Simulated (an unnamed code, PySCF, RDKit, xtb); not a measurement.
# C2H4BF3O: ranking a sample of isomers, part 2 of 2

Which of a sample of isomers of C2H4BF3O is the most stable in the gas at 298.15 K, and what are its properties? The sample is small against all isomers, and the most stable one of this formula need not be in it. One structure proposed beforehand is put among the starts (marked given), to see whether the search confirms or beats it.

xtb, the unnamed code and PySCF; isolated molecules.

### 10 c661b at MP2/def2-TZVPP

input.yaml reads:

```yaml
crystal:
  periodic: [false, false, false]
  atoms:
    - symbol: C
      position_ang: [-1.841008, 0.849368, 0.594337]
    - symbol: C
      position_ang: [-0.419111, 0.431475, 0.869794]
    - symbol: B
      position_ang: [0.062101, 0.898787, 2.283156]
    - symbol: F
      position_ang: [-2.217187, 0.434866, -0.663750]
    - symbol: F
      position_ang: [-0.742838, 0.845595, 3.331332]
    - symbol: F
      position_ang: [1.290699, 1.322592, 2.505876]
    - symbol: O
      position_ang: [-1.898116, 2.220434, 0.675078]
    - symbol: H
      position_ang: [-2.818224, 2.502457, 0.622372]
    - symbol: H
      position_ang: [-2.550652, 0.367309, 1.294697]
    - symbol: H
      position_ang: [-0.343669, -0.667479, 0.809446]
    - symbol: H
      position_ang: [0.228113, 0.844593, 0.081542]
basis:
  gaussian: {orbitals: def2-TZVPP}
correlation: {method: mp2, frozen_orbitals: {O: 1, H: 0, F: 1, B: 1, C: 1}}
```

Command:

```bash
dft run input.yaml --threads 2 --pin off --max-ram 5220MiB --events-out events.jsonl --progress --plain --runs-dir runs
```

What it wrote:

```text
Warning: RAYON_NUM_THREADS=2 ignored (pool sized by the plan → 2); use --threads N
Functional definition: HF
  name "HF"
  exchange = exact_x
  correlation = 0
1729 factors; integrals over basis functions are off by at most 9.8e-4 eV
mean field evaluation 1: about -12955.4196 eV, gradient 4.9e1 eV
mean field evaluation 2: about -12955.6669 eV, gradient 5.0e1 eV
mean field evaluation 4: about -12960.2362 eV, gradient 4.2e0 eV
mean field evaluation 8: about -12960.3018 eV, gradient 2.6e-1 eV
mean field -12960.30211179 eV, -476.2823178001 hartree, gradient 1.1e-6 eV, S^2 0.000000; 0 other end points of the search recorded, 0 dependent functions left out
7 core orbitals not correlated: weight in the atoms' cores, before any rotation towards them, 1.000 or more for the frozen orbitals, at most 0.000 for the correlated occupied ones
reference -12960.30211179 eV, -476.2823178001 hartree; 21, 21 occupied and 245, 245 virtual orbitals, 1729 factors
second order -38.34808627 eV of doubles, -0.00000000 eV of singles
Total energy: -12998.65019806 eV, -477.6915839772 hartree
```

Wall time 7.8 s (2 threads of Arm Neoverse V2, shared host); peak memory 0.75 GiB.

### 11 c770a at CCSD(T)/def2-SVP

input.yaml reads:

```yaml
crystal:
  periodic: [false, false, false]
  atoms:
    - {symbol: C, position_ang: [0.502091, -0.188330, -0.531270]}
    - {symbol: C, position_ang: [-0.130571, 1.160558, -0.805675]}
    - {symbol: B, position_ang: [-0.206579, -1.179887, 1.538631]}
    - {symbol: F, position_ang: [0.602890, 2.160705, -0.327600]}
    - {symbol: F, position_ang: [-1.342752, 1.243419, -0.254376]}
    - {symbol: F, position_ang: [-0.261082, 1.331008, -2.122774]}
    - {symbol: O, position_ang: [0.633104, -0.388020, 0.843398]}
    - {symbol: H, position_ang: [-1.067519, -1.805344, 0.956986]}
    - {symbol: H, position_ang: [-0.031073, -1.237039, 2.730159]}
    - {symbol: H, position_ang: [-0.129855, -0.957424, -1.005707]}
    - {symbol: H, position_ang: [1.496747, -0.196444, -1.001172]}
basis:
  gaussian:
    orbitals: def2-SVP
magnetization:
  spin_polarized: false
correlation:
  method: ccsd_t
  frozen_orbitals: {O: 1, H: 0, F: 1, B: 1, C: 1}
```

Command:

```bash
dft run input.yaml --threads 2 --pin off --max-ram 5220MiB --events-out events.jsonl --progress --plain --runs-dir runs
```

What it wrote, cut to the lines that bear on the results:

```text
Warning: RAYON_NUM_THREADS=2 ignored (pool sized by the plan → 2); use --threads N
Functional definition: HF
  name "HF"
[...]
1159 factors; integrals over basis functions are off by at most 1.2e-3 eV
[...]
mean field -12941.62565333 eV, -475.5959706110 hartree, gradient 1.3e-6 eV, S^2 0.000000; 0 other end points of the search recorded, 0 dependent functions left out
7 core orbitals not correlated: weight in the atoms' cores, before any rotation towards them, 1.000 or more for the frozen orbitals, at most 0.000 for the correlated occupied ones
reference -12941.62565333 eV, -475.5959706110 hartree; 21, 21 occupied and 90, 90 virtual orbitals, 1159 factors
second order -29.39677390 eV of doubles, -0.00000000 eV of singles
cycle   1  -29.67107891 eV  change   -2.7e-1 eV  update   1.2e-1
[...]
cycle   9  -30.49951333 eV  change   -3.0e-5 eV  update   2.3e-5
perturbative correction -0.68771899 eV, -0.0252732068 hartree
Total energy: -12972.81288565 eV, -476.7420802591 hartree
```

Wall time 29 s (2 threads of Arm Neoverse V2, shared host); peak memory 0.77 GiB.

### 12 Putting it together

Energies in kcal/mol from c661b; G adds the thermal terms to the CCSD(T)/def2-SVP + MP2/def2-TZVPP - MP2/def2-SVP energy. The columns left of the relaxed level are at the tight-binding geometries.

| label | SMILES | spin | GFN2-xTB | HF/STO-3G | r2SCAN-D4/def2-SVP | PBE0-D4/def2-SVP | HF/def2-SVP | MP2/def2-SVP | CCSD(T)/def2-SVP + MP2/def2-TZVPP - MP2/def2-SVP | G | share at equilibrium | T1 |
| --- | --- | --- | --- | --- | --- | --- | --- | --- | --- | --- | --- | --- |
| c661b | OC(F)CB(F)F | singlet | 0.0 | 0.0 | 0.0 | 0.0 | 0.0 | 0.0 | 0.0 | 0.0 | 67.9 % | 0.012 |
| c661a | OC(F)CB(F)F | singlet | 0.3 | 0.6 | 0.6 | 0.5 | 0.5 | 0.6 | 0.5 | 0.4 | 32.1 % | 0.012 |
| c996b | CC(F)(F)OBF | singlet | -11.6 | -5.9 | 7.9 | 9.1 | 7.0 | 9.8 | 12.1 | 11.4 | < 0.1 % | 0.012 |
| c996a | CC(F)(F)OBF | singlet | -11.3 | -4.7 | 9.6 | 10.8 | 9.4 | 11.7 | 13.5 | 13.3 | < 0.1 % | 0.012 |
| c770a | BOCC(F)(F)F | singlet | 33.7 | 46.6 | 65.4 | 65.2 | 64.7 | 69.1 | 68.6 | 67.0 | < 0.1 % | 0.013 |

Lowest found: c661b, `OC(F)CB(F)F`, a singlet. Bond lengths: C1–C2 1.507 Å, C2–B3 1.564 Å, C1–F4 1.377 Å, B3–F5 1.323 Å, B3–F6 1.319 Å, C1–O7 1.375 Å, O7–H8 0.964 Å, C1–H9 1.107 Å, C2–H10 1.103 Å, C2–H11 1.100 Å. Some angles: C1–C2–B3 111.9°, C2–C1–F4 109.9°, C2–C1–O7 107.8°, F4–C1–O7 110.0°, C2–B3–F5 121.1°, C2–B3–F6 122.4°, F5–B3–F6 116.5°, C1–C2–H10 109.3°, C1–C2–H11 108.7°, B3–C2–H10 109.0°.

```xyz
11

C    -1.8410    0.8494    0.5943
C    -0.4191    0.4315    0.8698
B     0.0621    0.8988    2.2832
F    -2.2172    0.4349   -0.6637
F    -0.7428    0.8456    3.3313
F     1.2907    1.3226    2.5059
O    -1.8981    2.2204    0.6751
H    -2.8182    2.5025    0.6224
H    -2.5507    0.3673    1.2947
H    -0.3437   -0.6675    0.8094
H     0.2281    0.8446    0.0815
```

### 13 Density, orbitals and dipole (PBE0/def2-SVPD)

input.yaml reads:

```yaml
crystal:
  periodic: [false, false, false]
  atoms:
    - {symbol: C, position_ang: [-1.841008, 0.849368, 0.594337]}
    - {symbol: C, position_ang: [-0.419111, 0.431475, 0.869794]}
    - {symbol: B, position_ang: [0.062101, 0.898787, 2.283156]}
    - {symbol: F, position_ang: [-2.217187, 0.434866, -0.663750]}
    - {symbol: F, position_ang: [-0.742838, 0.845595, 3.331332]}
    - {symbol: F, position_ang: [1.290699, 1.322592, 2.505876]}
    - {symbol: O, position_ang: [-1.898116, 2.220434, 0.675078]}
    - {symbol: H, position_ang: [-2.818224, 2.502457, 0.622372]}
    - {symbol: H, position_ang: [-2.550652, 0.367309, 1.294697]}
    - {symbol: H, position_ang: [-0.343669, -0.667479, 0.809446]}
    - {symbol: H, position_ang: [0.228113, 0.844593, 0.081542]}
basis:
  gaussian:
    orbitals: def2-SVPD
hamiltonian:
  xc: pbe0
output: {forces: true, orbitals: {seedname: orbitals}}
```

Command:

```bash
dft run input.yaml --threads 2 --pin off --max-ram 5220MiB --events-out events.jsonl --progress --plain --runs-dir runs
```

What it wrote, cut to the lines that bear on the results:

```text
Warning: RAYON_NUM_THREADS=2 ignored (pool sized by the plan → 2); use --threads N
Functional definition: PBE0
  name "PBE0"
[...]
1493 factors; their error is unknown
[...]
mean field -12994.55611886 eV, -477.5411293414 hartree, gradient 4.8e-5 eV, S^2 0.000000; 0 other end points of the search recorded, 0 dependent functions left out
[...]
reference -12994.55615903 eV, -477.5411308178 hartree; 28, 28 occupied and 156, 156 virtual orbitals, 1493 factors
Total energy: -12994.55615903 eV, -477.5411308178 hartree
Atom 0 at    -1.841008     0.849368     0.594337 Å, force     0.126241    -0.154205     0.423013 eV/Å
Atom 1 at    -0.419111     0.431475     0.869794 Å, force     0.139412    -0.032357    -0.055576 eV/Å
Atom 2 at     0.062101     0.898787     2.283156 Å, force    -0.071256    -0.087285    -0.173579 eV/Å
Atom 3 at    -2.217187     0.434866    -0.663750 Å, force    -0.108417    -0.050821    -0.266577 eV/Å
Atom 4 at    -0.742838     0.845595     3.331332 Å, force    -0.100050     0.004495     0.174210 eV/Å
Atom 5 at     1.290699     1.322592     2.505876 Å, force     0.184103     0.051981     0.028998 eV/Å
Atom 6 at    -1.898116     2.220434     0.675078 Å, force    -0.275372     0.077884    -0.067716 eV/Å
Atom 7 at    -2.818224     2.502457     0.622372 Å, force     0.111555     0.079709     0.000108 eV/Å
Atom 8 at    -2.550652     0.367309     1.294697 Å, force     0.022045     0.073361    -0.102780 eV/Å
Atom 9 at    -0.343669    -0.667479     0.809446 Å, force    -0.017016     0.043054     0.002297 eV/Å
Atom 10 at     0.228113     0.844593     0.081542 Å, force    -0.011244    -0.005816     0.037600 eV/Å
Dipole moment:    -0.249426    -0.116912     0.018322 e Å
```

It took 6.3 s on 2 threads of Arm Neoverse V2, shared host; peak memory 0.49 GiB.

### 14 Electronic excitations (TD-CAM-B3LYP/def2-SVPD)

An in-house driver calls PySCF's response routines at TD-CAM-B3LYP/def2-SVPD; it has no typed input.

What it wrote:

```text
coarse grid: 10088 points
cycle   1  E = -477.6540810109  dE =  9.675e-01  |g| = 9.393e-01  |ddm| = 4.242e+00
cycle   2  E = -477.6025748426  dE =  5.151e-02  |g| = 1.154e+00  |ddm| = 1.869e+00
cycle   3  E = -477.8154604638  dE = -2.129e-01  |g| = 6.070e-02  |ddm| = 9.288e-01
cycle   4  E = -477.8161258003  dE = -6.653e-04  |g| = 2.429e-02  |ddm| = 1.136e-01
cycle   5  E = -477.8162599105  dE = -1.341e-04  |g| = 6.069e-03  |ddm| = 3.493e-02
cycle   6  E = -477.8162679493  dE = -8.039e-06  |g| = 1.753e-03  |ddm| = 9.033e-03
final grid: 101136 points
cycle   7  E = -477.8860895635  dE = -4.694e-05  |g| = 4.723e-03  |ddm| = 5.870e-02
cycle   8  E = -477.8860881125  dE =  1.451e-06  |g| = 5.800e-03  |ddm| = 9.334e-03
cycle   9  E = -477.8860935997  dE = -5.487e-06  |g| = 4.086e-04  |ddm| = 4.160e-03
cycle  10  E = -477.8860936244  dE = -2.474e-08  |g| = 2.087e-04  |ddm| = 6.491e-04
cycle  11  E = -477.8860936339  dE = -9.431e-09  |g| = 3.417e-05  |ddm| = 2.469e-04
cycle  12  E = -477.8860936341  dE = -1.976e-10  |g| = 1.491e-05  |ddm| = 4.308e-05
converged SCF energy = -477.8860936341

Static polarisability (au): isotropic 43.815, principal 40.549 43.307 47.589

Singlet excitations
state   eV       nm        f      main configurations
  1   8.0492    154.0   0.00750   H->L 0.71, H->L+1 0.10, H->L+2 0.09
  2   8.6189    143.9   0.02270   H->L+1 0.30, H->L+2 0.28, H-2->L+1 0.25
  3   8.9455    138.6   0.01455   H-1->L 0.53, H-1->L+1 0.15, H-2->L+1 0.09
  4   9.1392    135.7   0.01143   H-2->L+1 0.24, H->L+2 0.18, H-1->L 0.16
  5   9.3547    132.5   0.02090   H->L+2 0.23, H->L+1 0.21, H->L 0.16
  6   9.6331    128.7   0.00266   H-1->L+2 0.35, H-1->L+1 0.34, H-2->L 0.15
  7   9.7705    126.9   0.06349   H->L+3 0.50, H->L+1 0.10, H->L+2 0.08
  8   9.8244    126.2   0.03687   H-2->L 0.44, H->L+3 0.19, H-2->L+1 0.08

Triplet excitations (Tamm-Dancoff, eV): 7.7087 7.9190 8.6508
```

The roots found:

| excited state | energy (eV) | strength |
| --- | --- | --- |
| 1 | 8.049 | 0.0075 |
| 2 | 8.619 | 0.0227 |
| 3 | 8.945 | 0.0146 |
| 4 | 9.139 | 0.0114 |
| 5 | 9.355 | 0.0209 |
| 6 | 9.633 | 0.0027 |
| 7 | 9.771 | 0.0635 |
| 8 | 9.824 | 0.0369 |

### 15 NMR shieldings (GIAO PBE0/pcSseg-1)

An in-house driver calls PySCF's response routines at GIAO PBE0/pcSseg-1; it has no typed input.

What it wrote:

```text
coarse grid: 10088 points
cycle   1  E = -477.6224414629  dE =  9.098e-01  |g| = 9.371e-01  |ddm| = 2.794e+00
cycle   2  E = -477.5060349211  dE =  1.164e-01  |g| = 1.301e+00  |ddm| = 1.243e+00
cycle   3  E = -477.7658031069  dE = -2.598e-01  |g| = 7.328e-02  |ddm| = 7.518e-01
cycle   4  E = -477.7667728402  dE = -9.697e-04  |g| = 3.149e-02  |ddm| = 6.861e-02
cycle   5  E = -477.7669962184  dE = -2.234e-04  |g| = 4.391e-03  |ddm| = 2.292e-02
cycle   6  E = -477.7669987409  dE = -2.522e-06  |g| = 2.347e-03  |ddm| = 3.195e-03
final grid: 101136 points
cycle   7  E = -477.8315282876  dE = -6.070e-05  |g| = 7.727e-03  |ddm| = 1.917e-02
cycle   8  E = -477.8315199926  dE =  8.295e-06  |g| = 1.050e-02  |ddm| = 1.028e-02
cycle   9  E = -477.8315391147  dE = -1.912e-05  |g| = 7.224e-04  |ddm| = 5.841e-03
cycle  10  E = -477.8315391947  dE = -7.999e-08  |g| = 2.551e-04  |ddm| = 5.988e-04
cycle  11  E = -477.8315392057  dE = -1.106e-08  |g| = 7.125e-05  |ddm| = 1.655e-04
cycle  12  E = -477.8315392064  dE = -6.947e-10  |g| = 2.026e-05  |ddm| = 4.436e-05
converged SCF energy = -477.8315392064

GIAO shielding tensors (ppm)
atom      isotropic    diamagn.    paramagn.     s11        s22        s33       span
  0 C       77.999     236.934    -158.935     50.825     74.240    108.932     58.107
  1 C      161.150     254.014     -92.864    142.587    156.900    183.963     41.375
  2 B       72.919     193.656    -120.737     49.051     81.568     88.139     39.088
  3 F      300.710     476.481    -175.772    215.460    332.506    354.164    138.703
  4 F      244.581     466.189    -221.608     60.789    295.035    377.918    317.129
  5 F      233.321     467.462    -234.141     51.048    293.880    355.036    303.988
  6 O      230.043     385.607    -155.564    173.078    242.856    274.195    101.117
  7 H       28.961      27.713       1.248     21.638     24.477     40.767     19.130
  8 H       25.519      28.061      -2.541     22.893     25.301     28.364      5.470
  9 H       29.942      31.765      -1.823     26.349     28.166     35.310      8.960
 10 H       29.565      32.388      -2.823     26.350     28.863     33.483      7.133
```

Isotropic shieldings, averaged over atoms that the bond graph makes equivalent (absolute, not shifts):

| atoms | shielding (ppm) |
| --- | --- |
| C1 | 78.0 |
| C2 | 161.2 |
| B3 | 72.9 |
| F4 | 300.7 |
| F5, F6 | 239.0 |
| O7 | 230.0 |
| H8 | 28.96 |
| H9 | 25.52 |
| H10, H11 | 29.75 |

### 16 The cation at the same geometry (PBE0/def2-SVPD)

input.yaml, as its differences from that of step 13:

```diff
@@ -15,6 +15,5 @@
 basis:
-  gaussian:
-    orbitals: def2-SVPD
-hamiltonian:
-  xc: pbe0
-output: {forces: true, orbitals: {seedname: orbitals}}
+  gaussian: {orbitals: def2-SVPD}
+total_charge: 1
+magnetization: {spin_polarized: true, initial_magnetization: 1}
+hamiltonian: {xc: {name: PBE0}}
```

Command:

```bash
dft run input.yaml --threads 2 --pin off --max-ram 5220MiB --events-out events.jsonl --progress --plain --runs-dir runs
```

What it wrote:

```text
Warning: RAYON_NUM_THREADS=2 ignored (pool sized by the plan → 2); use --threads N
Functional definition: PBE0
  name "PBE0"
  parameter a = 0.25
  parameter kappa = 0.804
  parameter beta = 0.06672455060314922
  exchange = (1 - a)*pbe_x(kappa = kappa, mu = beta*pi^2/3) + a*exact_x
  correlation = pbe_c(beta = beta)
1493 factors; their error is unknown
mean field evaluation 1: about -12972.3517 eV, gradient 5.5e1 eV
mean field evaluation 2: about -12958.6745 eV, gradient 8.2e1 eV
mean field evaluation 4: about -12982.7088 eV, gradient 3.6e0 eV
mean field evaluation 8: about -12982.8126 eV, gradient 6.3e-1 eV
mean field evaluation 16: about -12982.8548 eV, gradient 2.6e-2 eV
mean field evaluation 32: about -12982.2577 eV, gradient 5.2e0 eV
mean field -12982.85484796 eV, -477.1111155674 hartree, gradient 3.5e-5 eV, S^2 0.754883; 4 other end points of the search recorded, 0 dependent functions left out
reference -12982.85489061 eV, -477.1111171347 hartree; 28, 27 occupied and 156, 157 virtual orbitals, 1493 factors
Total energy: -12982.85489061 eV, -477.1111171347 hartree
```

Wall time 14 s (2 threads of Arm Neoverse V2, shared host); peak memory 0.63 GiB.

Difference from the parent: 11.70 eV.

### 17 The anion at the same geometry (PBE0/def2-SVPD)

input.yaml, as its differences from that of step 16:

```diff
@@ -16,4 +16,5 @@
   gaussian: {orbitals: def2-SVPD}
-total_charge: 1
+total_charge: -1
 magnetization: {spin_polarized: true, initial_magnetization: 1}
 hamiltonian: {xc: {name: PBE0}}
+scf: {lower_state_search: off}
```

Command:

```bash
dft run input.yaml --threads 2 --pin off --max-ram 5220MiB --events-out events.jsonl --progress --plain --runs-dir runs
```

What it wrote, cut to the lines that bear on the results:

```text
Warning: RAYON_NUM_THREADS=2 ignored (pool sized by the plan → 2); use --threads N
Functional definition: PBE0
  name "PBE0"
[...]
1493 factors; their error is unknown
[...]
mean field -12993.35212923 eV, -477.4968835388 hartree, gradient 8.2e-6 eV, S^2 0.750356; 0 other end points of the search recorded, 0 dependent functions left out
reference -12993.35216604 eV, -477.4968848915 hartree; 29, 28 occupied and 155, 156 virtual orbitals, 1493 factors
Total energy: -12993.35216604 eV, -477.4968848915 hartree
Checks for a lower state left out: stability, starts, cluster_reference, orbital_swaps, neighbouring_geometries, increment
```

Run time: 7.8 s. Hardware: 2 threads of Arm Neoverse V2, shared host; peak memory 0.55 GiB.

Parent less the species with the added electron: -1.20 eV. The extra electron isn't bound at this geometry, so the number measures the basis, not the molecule.

### 18 The triplet at the same geometry (PBE0/def2-SVPD)

input.yaml, as its differences from that of step 17:

```diff
@@ -15,6 +15,8 @@
 basis:
-  gaussian: {orbitals: def2-SVPD}
-total_charge: -1
-magnetization: {spin_polarized: true, initial_magnetization: 1}
-hamiltonian: {xc: {name: PBE0}}
-scf: {lower_state_search: off}
+  gaussian:
+    orbitals: def2-SVPD
+magnetization:
+  spin_polarized: true
+  initial_magnetization: 2
+hamiltonian:
+  xc: {name: PBE0}
```

Command:

```bash
dft run input.yaml --threads 2 --pin off --max-ram 5220MiB --events-out events.jsonl --progress --plain --runs-dir runs
```

What it wrote:

```text
Warning: RAYON_NUM_THREADS=2 ignored (pool sized by the plan → 2); use --threads N
Functional definition: PBE0
  name "PBE0"
  parameter a = 0.25
  parameter kappa = 0.804
  parameter beta = 0.06672455060314922
  exchange = (1 - a)*pbe_x(kappa = kappa, mu = beta*pi^2/3) + a*exact_x
  correlation = pbe_c(beta = beta)
1493 factors; their error is unknown
mean field evaluation 1: about -12978.5227 eV, gradient 4.2e1 eV
mean field evaluation 2: about -12958.6726 eV, gradient 7.6e1 eV
mean field evaluation 4: about -12984.2626 eV, gradient 1.9e1 eV
mean field evaluation 8: about -12986.6472 eV, gradient 1.1e0 eV
mean field evaluation 16: about -12986.7775 eV, gradient 3.8e-2 eV
mean field evaluation 32: about -12986.6242 eV, gradient 2.7e0 eV
mean field -12986.81239063 eV, -477.2565525779 hartree, gradient 2.1e-5 eV, S^2 2.005092; 4 other end points of the search recorded, 0 dependent functions left out
reference -12986.81243142 eV, -477.2565540769 hartree; 29, 27 occupied and 155, 157 virtual orbitals, 1493 factors
Total energy: -12986.81243142 eV, -477.2565540769 hartree
```

Run time: 15 s. Hardware: 2 threads of Arm Neoverse V2, shared host; peak memory 0.62 GiB.

It lies 7.74 eV above the singlet.

### 19 What came out

This closing draws on all 2 parts.

```
                                           quantity                                                                     value
                             lowest structure found                                                      OC(F)CB(F)F, singlet
                                      next finalist                            OC(F)CB(F)F, singlet, 0.4 kcal/mol higher in G
          share at equilibrium, among the finalists                                                                    67.9 %
                                             funnel  68 starts, 61 minima at GFN2-xTB, 13 screening runs, 5 relaxed, 5 ranked
                     dipole moment (PBE0/def2-SVPD)                                                                    1.33 D
                       HOMO energy (PBE0/def2-SVPD)                                                                  -9.32 eV
                       LUMO energy (PBE0/def2-SVPD)                                                                  -0.02 eV
                     HOMO–LUMO gap (PBE0/def2-SVPD)                                                                   9.30 eV
         lowest excitation (TD-CAM-B3LYP/def2-SVPD)                                                       8.05 eV (f = 0.007)
       strongest of the states computed, same level                                                       9.77 eV (f = 0.063)
lowest triplet excitation, same level, Tamm-Dancoff                                                                   7.71 eV
                         vertical ionisation energy                                                                  11.70 eV
                         vertical electron affinity                        -1.20 eV (unbound: the value depends on the basis)
                      vertical triplet less singlet                                                                  +7.74 eV
```

**Reading.** The lowest structure found is `OC(F)CB(F)F`. The next finalist is drawn with the same bonds. At 0.4 kcal/mol the two aren't resolved. r2SCAN-D4/def2-SVP, PBE0-D4/def2-SVP, HF/def2-SVP and MP2/def2-SVP already put its bonding pattern lowest among the structures in one piece; GFN2-xTB and HF/STO-3G favour the singlet CC(F)(F)OBF. 9 minima inside the window were never screened. The search beats the structure proposed beforehand. Lowest found is not proven lowest: the search is finite, and each finalist counts with one conformer.
